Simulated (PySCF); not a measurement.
# CH₈B₄S: core binding energies at several levels of theory, part 3 of 4

PySCF 2.14.0. Atoms count from 0. Earlier steps stand in the parts before.

## 6. Core holes by ΔSCF: HF, X2C

The job: settings as JSON, then the geometry in Å.

```
{"job": {"kind": "xps", "xc": "HF"}, "charge": 0, "multiplicity": 1}
B     -2.678062     1.170146    -0.107965
B     -1.681637    -0.117473    -0.401331
C     -0.738041    -0.798620     0.657767
B      0.702779    -0.678278     0.087262
S      1.877711     0.488664     0.848500
B      3.371523     0.290227    -0.125242
H     -2.300157     2.314616    -0.243907
H     -3.832586     1.023547     0.232834
H     -1.661059    -0.567745    -1.533669
H     -0.861539    -0.438008     1.687714
H     -0.994508    -1.874312     0.576511
H      1.064745    -1.306573    -0.876555
H      3.406394    -0.484260    -1.046221
H      4.317848     0.964104     0.194308
```

Level: delta-SCF UKS HF, pcX-2 on the ionised atom, pcseg-1 elsewhere, spin-free X2C.

The program printed:

```text
ground state, core basis on atom 0 (B), 159 functions
  cycle   1  E = -539.65282597  |g| = 4.28e-01
  cycle   2  E = -539.73573026  |g| = 1.36e-01
  cycle   3  E = -539.74388772  |g| = 4.73e-02
  cycle   4  E = -539.74503635  |g| = 7.71e-03
  cycle   5  E = -539.74508172  |g| = 2.69e-03
  cycle   6  E = -539.74508825  |g| = 8.58e-04
  cycle   7  E = -539.74508891  |g| = 2.72e-04
  E(ground) = -539.74508891 Eh
hole in B 1s of atom 0
  cycle   1  E = -532.14840556  |g| = 1.13e+00
  cycle   2  E = -532.03619168  |g| = 8.81e-01
  cycle   3  E = -532.46749015  |g| = 3.20e-01
  cycle   4  E = -532.53312258  |g| = 8.75e-02
  cycle   5  E = -532.54116086  |g| = 2.87e-02
  cycle   6  E = -532.54828984  |g| = 6.94e-02
  cycle   7  E = -532.54260618  |g| = 2.16e-02
  cycle   8  E = -532.54289030  |g| = 1.71e-02
  cycle   9  E = -532.54341886  |g| = 1.47e-02
  cycle  10  E = -532.54259692  |g| = 1.62e-02
  cycle  11  E = -532.54269634  |g| = 1.07e-02
  cycle  12  E = -532.54290257  |g| = 7.44e-03
  cycle  13  E = -532.54267003  |g| = 5.33e-03
  cycle  14  E = -532.54267803  |g| = 1.98e-03
  cycle  15  E = -532.54267879  |g| = 1.05e-03
  cycle  16  E = -532.54267934  |g| = 1.63e-04
  E(ion) = -532.54267934 Eh   <S^2> = 0.7743   hole on atom = 1.000   binding energy = 195.988 eV
ground state, core basis on atom 1 (B), 159 functions
  cycle   1  E = -539.74629249  |g| = 2.14e-02
  cycle   2  E = -539.74634024  |g| = 2.53e-03
  cycle   3  E = -539.74634265  |g| = 6.22e-04
  cycle   4  E = -539.74634285  |g| = 2.16e-04
  E(ground) = -539.74634285 Eh
hole in B 1s of atom 1
  cycle   1  E = -532.14750308  |g| = 1.15e+00
  cycle   2  E = -532.42107247  |g| = 5.00e-01
  cycle   3  E = -532.54460996  |g| = 1.22e-01
  cycle   4  E = -532.55309130  |g| = 2.28e-02
  cycle   5  E = -532.55387785  |g| = 1.26e-02
  cycle   6  E = -532.55415538  |g| = 5.65e-03
  cycle   7  E = -532.55440656  |g| = 5.81e-03
  cycle   8  E = -532.55512406  |g| = 1.54e-02
  cycle   9  E = -532.55460421  |g| = 1.16e-02
  cycle  10  E = -532.55439167  |g| = 1.07e-02
  cycle  11  E = -532.55425005  |g| = 1.02e-02
  cycle  12  E = -532.55422199  |g| = 7.09e-03
  cycle  13  E = -532.55435474  |g| = 4.46e-03
  cycle  14  E = -532.55426946  |g| = 8.12e-03
  cycle  15  E = -532.55426582  |g| = 8.10e-03
  cycle  16  E = -532.55424223  |g| = 2.46e-03
  cycle  17  E = -532.55423582  |g| = 2.36e-03
  cycle  18  E = -532.55423925  |g| = 1.01e-03
  cycle  19  E = -532.55423884  |g| = 5.97e-04
  cycle  20  E = -532.55423662  |g| = 2.07e-04
  E(ion) = -532.55423662 Eh   <S^2> = 0.7750   hole on atom = 1.000   binding energy = 195.707 eV
ground state, core basis on atom 2 (C), 159 functions
  cycle   1  E = -539.75273430  |g| = 2.35e-02
  cycle   2  E = -539.75277456  |g| = 2.59e-03
  cycle   3  E = -539.75277635  |g| = 1.00e-03
  cycle   4  E = -539.75277666  |g| = 2.04e-04
  E(ground) = -539.75277666 Eh
hole in C 1s of atom 2
  cycle   1  E = -528.54400229  |g| = 1.50e+00
  cycle   2  E = -528.90755119  |g| = 7.59e-01
  cycle   3  E = -529.10087304  |g| = 1.02e-01
  cycle   4  E = -529.10528033  |g| = 1.93e-02
  cycle   5  E = -529.10575279  |g| = 1.20e-02
  cycle   6  E = -529.10602396  |g| = 5.66e-03
  cycle   7  E = -529.10609622  |g| = 1.56e-03
  cycle   8  E = -529.10610116  |g| = 5.10e-04
  cycle   9  E = -529.10610165  |g| = 2.16e-04
  E(ion) = -529.10610165 Eh   <S^2> = 0.7801   hole on atom = 1.000   binding energy = 289.711 eV
ground state, core basis on atom 3 (B), 159 functions
  cycle   1  E = -539.74813490  |g| = 2.48e-02
  cycle   2  E = -539.74822982  |g| = 4.54e-03
  cycle   3  E = -539.74823587  |g| = 1.71e-03
  cycle   4  E = -539.74823680  |g| = 2.68e-04
  E(ground) = -539.74823680 Eh
hole in B 1s of atom 3
  cycle   1  E = -532.10883239  |g| = 1.15e+00
  cycle   2  E = -532.28794680  |g| = 6.95e-01
  cycle   3  E = -532.51130231  |g| = 1.72e-01
  cycle   4  E = -532.52781169  |g| = 2.52e-02
  cycle   5  E = -532.52885715  |g| = 1.50e-02
  cycle   6  E = -532.52974146  |g| = 1.22e-02
  cycle   7  E = -532.53109629  |g| = 2.12e-02
  cycle   8  E = -532.52979890  |g| = 1.22e-02
  cycle   9  E = -532.52959431  |g| = 9.86e-03
  cycle  10  E = -532.52968546  |g| = 3.57e-03
  cycle  11  E = -532.52979659  |g| = 6.02e-03
  cycle  12  E = -532.52971167  |g| = 8.76e-03
  cycle  13  E = -532.52971915  |g| = 4.47e-03
  cycle  14  E = -532.52976643  |g| = 4.12e-03
  cycle  15  E = -532.52979884  |g| = 2.53e-03
  cycle  16  E = -532.52981629  |g| = 1.25e-03
  cycle  17  E = -532.52982124  |g| = 4.93e-04
  E(ion) = -532.52982124 Eh   <S^2> = 0.8292   hole on atom = 1.000   binding energy = 196.423 eV
ground state, core basis on atom 4 (S), 170 functions
  cycle   1  E = -539.88930385  |g| = 9.81e-02
  cycle   2  E = -539.88950045  |g| = 8.23e-03
  cycle   3  E = -539.88951066  |g| = 2.33e-03
  cycle   4  E = -539.88951215  |g| = 7.43e-04
  cycle   5  E = -539.88951248  |g| = 2.52e-04
  E(ground) = -539.88951248 Eh
hole in S 1s of atom 4
  cycle   1  E = -447.65415797  |g| = 5.05e+00
  cycle   2  E = -448.69710392  |g| = 1.13e+00
  cycle   3  E = -448.83260008  |g| = 1.21e-01
  cycle   4  E = -448.83655243  |g| = 2.08e-02
  cycle   5  E = -448.83674277  |g| = 4.32e-03
  cycle   6  E = -448.83676430  |g| = 1.86e-03
  cycle   7  E = -448.83676945  |g| = 8.27e-04
  cycle   8  E = -448.83677088  |g| = 3.07e-04
  E(ion) = -448.83677088 Eh   <S^2> = 0.7535   hole on atom = 1.000   binding energy = 2477.671 eV
hole in S 2p of atom 4
  cycle   1  E = -533.25690109  |g| = 1.49e+00
  cycle   2  E = -533.62514398  |g| = 5.38e-01
  cycle   3  E = -533.68174755  |g| = 2.93e-02
  cycle   4  E = -533.68238351  |g| = 1.15e-02
  cycle   5  E = -533.68250772  |g| = 5.27e-03
  cycle   6  E = -533.68255408  |g| = 2.35e-03
  cycle   7  E = -533.68256555  |g| = 8.87e-04
  cycle   8  E = -533.68256729  |g| = 3.02e-04
  E(ion) = -533.68256729 Eh   <S^2> = 0.7594   hole on atom = 1.001   binding energy = 168.900 eV
  2p3/2 = 168.493 eV   2p1/2 = 169.677 eV
ground state, core basis on atom 5 (B), 159 functions
  cycle   1  E = -539.74706437  |g| = 2.20e-02
  cycle   2  E = -539.74713845  |g| = 3.99e-03
  cycle   3  E = -539.74714517  |g| = 1.58e-03
  cycle   4  E = -539.74714632  |g| = 4.94e-04
  E(ground) = -539.74714632 Eh
hole in B 1s of atom 5
  cycle   1  E = -532.10884206  |g| = 1.14e+00
  cycle   2  E = -532.28394814  |g| = 6.81e-01
  cycle   3  E = -532.50105389  |g| = 1.87e-01
  cycle   4  E = -532.52163615  |g| = 2.98e-02
  cycle   5  E = -532.52305835  |g| = 1.81e-02
  cycle   6  E = -532.52435545  |g| = 1.57e-02
  cycle   7  E = -532.52585133  |g| = 2.00e-02
  cycle   8  E = -532.52506954  |g| = 1.64e-02
  cycle   9  E = -532.52546585  |g| = 1.56e-02
  cycle  10  E = -532.52628198  |g| = 1.40e-02
[... 30 cycles left out ...]
  cycle  41  E = -532.52190269  |g| = 4.94e-02
  cycle  42  E = -532.52205236  |g| = 5.53e-02
  cycle  43  E = -532.52130504  |g| = 2.72e-02
  cycle  44  E = -532.51990087  |g| = 1.74e-02
  cycle  45  E = -532.52453042  |g| = 3.79e-02
  cycle  46  E = -532.52118389  |g| = 4.25e-02
  cycle  47  E = -532.51838009  |g| = 6.88e-02
  cycle  48  E = -532.52040504  |g| = 7.12e-02
  cycle  49  E = -532.51973320  |g| = 9.86e-02
  cycle  50  E = -532.53258853  |g| = 1.77e-01
hole again with damping 0.5
  cycle   1  E = -532.10884206  |g| = 1.14e+00
  cycle   2  E = -532.28394814  |g| = 6.81e-01
  cycle   3  E = -532.51848429  |g| = 7.24e-02
  cycle   4  E = -532.52085752  |g| = 4.16e-02
  cycle   5  E = -532.52189786  |g| = 2.88e-02
  cycle   6  E = -532.52324549  |g| = 1.86e-02
  cycle   7  E = -532.52485873  |g| = 2.06e-02
  cycle   8  E = -532.52582381  |g| = 2.48e-02
  cycle   9  E = -532.52480920  |g| = 2.01e-02
  cycle  10  E = -532.52490417  |g| = 1.74e-02
[... 60 cycles left out ...]
  cycle  71  E = -532.53616869  |g| = 2.54e-03
  cycle  72  E = -532.53614820  |g| = 3.17e-03
  cycle  73  E = -532.53615093  |g| = 3.08e-03
  cycle  74  E = -532.53617124  |g| = 2.88e-03
  cycle  75  E = -532.53608154  |g| = 4.57e-03
  cycle  76  E = -532.53605291  |g| = 5.33e-03
  cycle  77  E = -532.53618199  |g| = 2.32e-03
  cycle  78  E = -532.53617669  |g| = 2.30e-03
  cycle  79  E = -532.53614073  |g| = 3.17e-03
  cycle  80  E = -532.53614006  |g| = 3.13e-03
hole again, all orbitals by overlap
  cycle   1  E = -532.10884206  |g| = 1.14e+00
  cycle   2  E = -532.28394814  |g| = 6.81e-01
  cycle   3  E = -532.51848429  |g| = 7.24e-02
  cycle   4  E = -532.52085752  |g| = 4.16e-02
  cycle   5  E = -532.52189786  |g| = 2.88e-02
  cycle   6  E = -532.52324549  |g| = 1.86e-02
  cycle   7  E = -532.52485873  |g| = 2.06e-02
  cycle   8  E = -532.52582381  |g| = 2.48e-02
  cycle   9  E = -532.52480920  |g| = 2.01e-02
  cycle  10  E = -532.52490417  |g| = 1.74e-02
[... 60 cycles left out ...]
  cycle  71  E = -532.53616869  |g| = 2.54e-03
  cycle  72  E = -532.53614820  |g| = 3.17e-03
  cycle  73  E = -532.53615093  |g| = 3.08e-03
  cycle  74  E = -532.53617124  |g| = 2.88e-03
  cycle  75  E = -532.53608154  |g| = 4.57e-03
  cycle  76  E = -532.33578674  |g| = 2.41e-01
  cycle  77  E = -532.53615858  |g| = 3.21e-03
  cycle  78  E = -532.53617475  |g| = 2.67e-03
  cycle  79  E = -532.53616827  |g| = 2.95e-03
  cycle  80  E = -532.53616262  |g| = 3.09e-03
  E(ion) = -532.53616262 Eh   <S^2> = 1.4108   hole on atom = 0.995   binding energy = 196.221 eV
```

It took 92 s on 1 thread of Arm Neoverse V1, shared host; peak memory 0.76 GiB.

Why it failed: The run did not converge. Numbers from the part that failed are no properties of the molecule.

## 7. X-ray photoelectron lines: SCAN, X2C

Settings changed since step 6:

```diff
@@ -1,2 +1,2 @@
-{"job": {"kind": "xps", "xc": "HF"}, "charge": 0, "multiplicity": 1}
+{"job": {"kind": "xps", "basis": "pcX-1"}, "charge": 0, "multiplicity": 1}
 B     -2.678062     1.170146    -0.107965
```

With the program's defaults for keys left out, this is: delta-SCF UKS SCAN, pcX-1 on the ionised atom, pcseg-1 elsewhere, spin-free X2C.

The program printed:

```text
ground state, core basis on atom 0 (B), 138 functions
  cycle   1  E = -541.33733892  |g| = 3.98e-01
  cycle   2  E = -541.31578937  |g| = 4.80e-01
  cycle   3  E = -541.38342907  |g| = 6.90e-02
  cycle   4  E = -541.38491846  |g| = 2.75e-02
  cycle   5  E = -541.38516236  |g| = 9.66e-03
  cycle   6  E = -541.38519370  |g| = 2.37e-03
  cycle   7  E = -541.38519682  |g| = 5.75e-04
  cycle   8  E = -541.38519631  |g| = 1.78e-04
  E(ground) = -541.40588718 Eh
hole in B 1s of atom 0
  cycle   1  E = -533.77837943  |g| = 1.14e+00
  cycle   2  E = -531.77690531  |g| = 1.84e+00
  cycle   3  E = -533.98600179  |g| = 4.77e-01
  cycle   4  E = -533.94671152  |g| = 4.88e-01
  cycle   5  E = -534.15736278  |g| = 1.88e-01
  cycle   6  E = -534.19096226  |g| = 6.90e-02
  cycle   7  E = -534.07269784  |g| = 2.87e-01
  cycle   8  E = -534.19379178  |g| = 2.64e-02
  cycle   9  E = -534.19355415  |g| = 2.81e-02
  cycle  10  E = -534.19437380  |g| = 1.23e-02
  cycle  11  E = -534.19456279  |g| = 4.04e-03
  cycle  12  E = -534.19432744  |g| = 1.60e-02
  cycle  13  E = -534.19353443  |g| = 3.09e-02
  cycle  14  E = -534.19250819  |g| = 4.34e-02
  cycle  15  E = -534.19279649  |g| = 4.02e-02
  cycle  16  E = -534.19403458  |g| = 2.20e-02
  cycle  17  E = -534.19458525  |g| = 1.59e-03
  cycle  18  E = -534.19458335  |g| = 1.96e-03
  cycle  19  E = -534.19458720  |g| = 9.85e-04
  cycle  20  E = -534.19458781  |g| = 3.53e-04
  E(ion) = -534.21508047 Eh   <S^2> = 1.0641   hole on atom = 1.000   binding energy = 195.672 eV
ground state, core basis on atom 1 (B), 138 functions
  cycle   1  E = -541.38502184  |g| = 2.12e-02
  cycle   2  E = -541.38501686  |g| = 1.23e-02
  cycle   3  E = -541.38505149  |g| = 5.95e-03
  cycle   4  E = -541.38506310  |g| = 7.36e-04
  cycle   5  E = -541.38506445  |g| = 2.77e-04
  E(ground) = -541.40549514 Eh
hole in B 1s of atom 1
  cycle   1  E = -533.77632920  |g| = 1.16e+00
  cycle   2  E = -531.60409331  |g| = 1.95e+00
  cycle   3  E = -534.00316559  |g| = 4.81e-01
  cycle   4  E = -534.15420601  |g| = 2.46e-01
  cycle   5  E = -534.18108671  |g| = 1.53e-01
  cycle   6  E = -534.19601582  |g| = 3.85e-02
  cycle   7  E = -534.19692486  |g| = 1.44e-02
  cycle   8  E = -534.19706731  |g| = 6.57e-03
  cycle   9  E = -534.19710456  |g| = 3.03e-03
  cycle  10  E = -534.19711337  |g| = 1.70e-03
  cycle  11  E = -534.19711885  |g| = 7.83e-04
  cycle  12  E = -534.19711964  |g| = 2.05e-04
  E(ion) = -534.21784924 Eh   <S^2> = 0.8140   hole on atom = 1.000   binding energy = 195.586 eV
ground state, core basis on atom 2 (C), 138 functions
  cycle   1  E = -541.38633846  |g| = 2.98e-02
  cycle   2  E = -541.38616908  |g| = 3.64e-02
  cycle   3  E = -541.38649650  |g| = 4.48e-03
  cycle   4  E = -541.38649953  |g| = 2.95e-03
  cycle   5  E = -541.38650534  |g| = 4.17e-04
  E(ground) = -541.40608840 Eh
hole in C 1s of atom 2
  cycle   1  E = -530.15461774  |g| = 1.51e+00
  cycle   2  E = -529.38803593  |g| = 1.81e+00
  cycle   3  E = -530.63013320  |g| = 4.13e-01
  cycle   4  E = -530.65776763  |g| = 3.17e-01
  cycle   5  E = -530.72663770  |g| = 5.81e-02
  cycle   6  E = -530.72856913  |g| = 1.38e-02
  cycle   7  E = -530.72868427  |g| = 4.89e-03
  cycle   8  E = -530.72869949  |g| = 2.12e-03
  cycle   9  E = -530.72870298  |g| = 7.08e-04
  cycle  10  E = -530.72870282  |g| = 3.35e-04
  E(ion) = -530.74603759 Eh   <S^2> = 0.7655   hole on atom = 1.000   binding energy = 290.075 eV
ground state, core basis on atom 3 (B), 138 functions
  cycle   1  E = -541.38459116  |g| = 3.70e-02
  cycle   2  E = -541.38412468  |g| = 5.03e-02
  cycle   3  E = -541.38487020  |g| = 7.00e-03
  cycle   4  E = -541.38488099  |g| = 3.86e-03
  cycle   5  E = -541.38488411  |g| = 4.29e-04
  E(ground) = -541.40556084 Eh
hole in B 1s of atom 3
  cycle   1  E = -533.74323067  |g| = 1.17e+00
  cycle   2  E = -531.42108441  |g| = 2.10e+00
  cycle   3  E = -534.00668271  |g| = 4.62e-01
  cycle   4  E = -534.07121212  |g| = 3.49e-01
  cycle   5  E = -534.15564822  |g| = 1.52e-01
  cycle   6  E = -534.17057587  |g| = 9.31e-02
  cycle   7  E = -534.17676310  |g| = 1.77e-02
  cycle   8  E = -534.17700326  |g| = 7.79e-03
  cycle   9  E = -534.17706650  |g| = 5.31e-03
  cycle  10  E = -534.17709803  |g| = 3.22e-03
  cycle  11  E = -534.17711314  |g| = 1.82e-03
  cycle  12  E = -534.17711987  |g| = 4.85e-04
  E(ion) = -534.19928772 Eh   <S^2> = 0.8701   hole on atom = 1.000   binding energy = 196.093 eV
ground state, core basis on atom 4 (S), 150 functions
  cycle   1  E = -541.53289257  |g| = 2.60e-01
  cycle   2  E = -541.53266604  |g| = 4.36e-02
  cycle   3  E = -541.53190762  |g| = 6.73e-02
  cycle   4  E = -541.53327744  |g| = 3.52e-03
  cycle   5  E = -541.53327970  |g| = 1.35e-03
  cycle   6  E = -541.53327924  |g| = 3.19e-04
  E(ground) = -541.53739974 Eh
hole in S 1s of atom 4
  cycle   1  E = -449.29092720  |g| = 5.08e+00
  cycle   2  E = -449.60417095  |g| = 2.14e+00
  cycle   3  E = -449.98916466  |g| = 9.67e-01
  cycle   4  E = -450.45773119  |g| = 3.06e-01
  cycle   5  E = -450.50727753  |g| = 8.37e-02
  cycle   6  E = -450.51114486  |g| = 2.72e-02
  cycle   7  E = -450.51142761  |g| = 1.12e-02
  cycle   8  E = -450.51149657  |g| = 4.51e-03
  cycle   9  E = -450.51150915  |g| = 5.85e-04
  cycle  10  E = -450.51150937  |g| = 1.86e-04
  E(ion) = -450.50743348 Eh   <S^2> = 0.7512   hole on atom = 1.000   binding energy = 2477.052 eV
hole in S 2p of atom 4
  cycle   1  E = -534.84092809  |g| = 1.51e+00
  cycle   2  E = -534.73993704  |g| = 1.25e+00
  cycle   3  E = -535.22538302  |g| = 3.04e-01
  cycle   4  E = -535.27471870  |g| = 1.25e-01
  cycle   5  E = -535.28324639  |g| = 5.18e-02
  cycle   6  E = -535.28478567  |g| = 1.20e-02
  cycle   7  E = -535.28486355  |g| = 4.65e-03
  cycle   8  E = -535.28487638  |g| = 7.58e-04
  cycle   9  E = -535.28487667  |g| = 4.23e-04
  E(ion) = -535.29634851 Eh   <S^2> = 0.7533   hole on atom = 1.001   binding energy = 169.828 eV
  2p3/2 = 169.351 eV   2p1/2 = 170.572 eV
ground state, core basis on atom 5 (B), 138 functions
  cycle   1  E = -541.38457831  |g| = 4.01e-02
  cycle   2  E = -541.38401043  |g| = 5.41e-02
  cycle   3  E = -541.38494289  |g| = 8.09e-03
  cycle   4  E = -541.38496427  |g| = 2.92e-03
  cycle   5  E = -541.38496342  |g| = 3.71e-04
  E(ground) = -541.40572400 Eh
hole in B 1s of atom 5
  cycle   1  E = -533.74713964  |g| = 1.15e+00
  cycle   2  E = -531.34424645  |g| = 2.09e+00
  cycle   3  E = -533.98049314  |g| = 4.72e-01
  cycle   4  E = -533.19657477  |g| = 8.61e-01
  cycle   5  E = -534.14186687  |g| = 1.75e-01
  cycle   6  E = -534.15545672  |g| = 1.59e-01
  cycle   7  E = -534.05328148  |g| = 3.21e-01
  cycle   8  E = -534.15931546  |g| = 1.36e-01
  cycle   9  E = -534.16838531  |g| = 9.81e-02
  cycle  10  E = -534.17776576  |g| = 3.63e-02
  cycle  11  E = -534.17821163  |g| = 2.86e-02
  cycle  12  E = -534.17908281  |g| = 1.12e-02
  cycle  13  E = -534.17920787  |g| = 3.27e-03
  cycle  14  E = -534.17921977  |g| = 2.39e-03
  cycle  15  E = -534.17922607  |g| = 8.87e-04
  cycle  16  E = -534.17922595  |g| = 3.00e-04
  E(ion) = -534.20172576 Eh   <S^2> = 1.1207   hole on atom = 1.000   binding energy = 196.031 eV
```

Run time: 45 s. Hardware: 1 thread of Arm Neoverse V1, shared host; peak memory 0.52 GiB.

Binding energies by hole, beside the orbital energy of the ground state; the difference holds orbital relaxation and, for a density functional, its self-interaction error:

```tsv
hole	stands for	environment	ΔSCF (eV; 2p as the shell's mean)	−ε (eV)	⟨S²⟩
B1s on B0	B0	boron bonded to B, 2 H	195.67 (doubtful)	180.1	1.064
B1s on B1	B1	boron bonded to C, B, H	195.59	180.1	0.814
C1s on C2	C2	sp3 CH2 bonded to 2 B	290.07	273.3	0.766
B1s on B3	B3	boron bonded to C, S, H	196.09 (doubtful)	181.0	0.870
S1s on S4	S4	sulfur bonded to 2 B	2477.05	2415.1	0.751
S2p on S4	S4	sulfur bonded to 2 B	169.76	158.3	0.753
B1s on B5	B5	boron bonded to S, 2 H	196.03 (doubtful)	180.9	1.121
```

Doubtful: the ion did not converge, its hole moved, or its ⟨S²⟩ is well above 0.75.

With the spin-orbit splitting: S4 2p3/2 169.35, 2p1/2 170.57 eV. The table gives each 2p level as the mean over the whole 2p shell (two parts 2p3/2, one part 2p1/2), which differs a little from the single hole in the log.

(Continued in part 4 of 4.)
